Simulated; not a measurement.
This script for a single point from an input written key by key of CH3Cl2Si, SMILES [CH2][SiH](Cl)Cl with the DFT code, driven from Python holds a mistake.

Contents of `ch3cl2si.yaml`:
```yaml
crystal:
  periodic: [false, false, false]
  atoms:
    - { symbol: C, position: [-0.6307, 0.8223, 0.1933] }
    - { symbol: Si, position: [0.4751, -0.4985, 0.0558] }
    - { symbol: Cl, position: [1.4513, -0.1633, -1.6963] }
    - { symbol: Cl, position: [-0.6115, -2.1311, -0.2284] }
    - { symbol: H, position: [-1.3796, 1.0398, -0.6377] }
    - { symbol: H, position: [-0.6681, 1.516, 1.0552] }
    - { symbol: H, position: [1.4248, -0.6531, 1.2124] }
magnetization:
  spin_polarized: true
  initial_magnetization: 1
basis:
  gaussian: { orbitals: cc-pVDZ }
hamiltonian:
  xc: { name: wB97X-V }
output:
  forces: true
```

The script, `ch3cl2si.py`:
```python
'''Run CH3Cl2Si from an input written out key by key.'''

import dft as az
import numpy as np

session = az.Session.from_deck('ch3cl2si.yaml')
rep = session.plan(threads=1).execute().report

for key in ('converged', 'free_energy_ev', 'reference_energy_ev', 'n_frozen', 'n_occupied', 'n_virtual'):
    print(f'{key:22s} {rep[key]}')
symbols = ['C', 'Si', 'Cl', 'Cl', 'H', 'H', 'H']
field = rep['mean_field']
print('<S^2> =', round(abs(field['state']['spin_squared']), 4), ' all-electron relativity setting:', field['relativity'])
print('passes:', field['passes'])
if 'symmetry' in field:
    print('occupied orbitals by irrep:', field['symmetry']['occupied'])

forces = np.array(rep['forces_ev_ang'])
print('largest force', round(float(np.linalg.norm(forces, axis=1).max()), 4), 'eV/A, rms', round(float(np.sqrt((forces ** 2).mean())), 4))
charges = rep['charge_distribution']
print('dipole moment', round(4.803205 * float(np.linalg.norm(charges['dipole_moment_e_ang'])), 3), 'D')
print('Mulliken:', [(s, round(q, 3)) for s, q in zip(symbols, charges['mulliken_charges_e'])])
```

```console
$ python ch3cl2si.py
Traceback (most recent call last):
  File "ch3cl2si.py", line 6, in <module>
    session = az.Session.from_deck('ch3cl2si.yaml')
dft.RefusalError: invalid value for `crystal.atoms`: an atom of a molecule in open space has symbol and position_ang alone
```

What is wrong, and how is it mended?

The fault: fractional positions on molecule. Mended:

```diff
--- ch3cl2si.yaml
+++ ch3cl2si.yaml
@@ -4,7 +4,7 @@
-    - { symbol: C, position: [-0.6307, 0.8223, 0.1933] }
-    - { symbol: Si, position: [0.4751, -0.4985, 0.0558] }
-    - { symbol: Cl, position: [1.4513, -0.1633, -1.6963] }
-    - { symbol: Cl, position: [-0.6115, -2.1311, -0.2284] }
-    - { symbol: H, position: [-1.3796, 1.0398, -0.6377] }
-    - { symbol: H, position: [-0.6681, 1.516, 1.0552] }
-    - { symbol: H, position: [1.4248, -0.6531, 1.2124] }
+    - { symbol: C, position_ang: [-0.6307, 0.8223, 0.1933] }
+    - { symbol: Si, position_ang: [0.4751, -0.4985, 0.0558] }
+    - { symbol: Cl, position_ang: [1.4513, -0.1633, -1.6963] }
+    - { symbol: Cl, position_ang: [-0.6115, -2.1311, -0.2284] }
+    - { symbol: H, position_ang: [-1.3796, 1.0398, -0.6377] }
+    - { symbol: H, position_ang: [-0.6681, 1.516, 1.0552] }
+    - { symbol: H, position_ang: [1.4248, -0.6531, 1.2124] }
```

After the fix:

```console
$ python ch3cl2si.py
converged              True
free_energy_ev         -34004.53149357592
reference_energy_ev    -34004.53149357592
n_frozen               0
n_occupied             [29, 28]
n_virtual              [54, 55]
<S^2> = 0.753  all-electron relativity setting: none
passes: {'evaluations': 15, 'products': 14}
occupied orbitals by irrep: [{'A': 29}, {'A': 28}]
largest force 4.1124 eV/A, rms 1.2375
dipole moment 2.055 D
Mulliken: [('C', -0.188), ('Si', 0.447), ('Cl', -0.205), ('Cl', -0.169), ('H', 0.087), ('H', 0.071), ('H', -0.042)]
```

Caveats:
- Total energies depend on the basis set; only differences at equal settings carry meaning.
- The geometry is a force-field or estimated start, not a minimum of this method, and the basis set is short of its limit.
- The species is open-shell (spin multiplicity 2).
- Run time: 25 s on 1 thread of Arm Neoverse V1, with other jobs on the host, peak memory 0.41 GiB.

(Lines on the test bed's own set-up are left out of the output.)
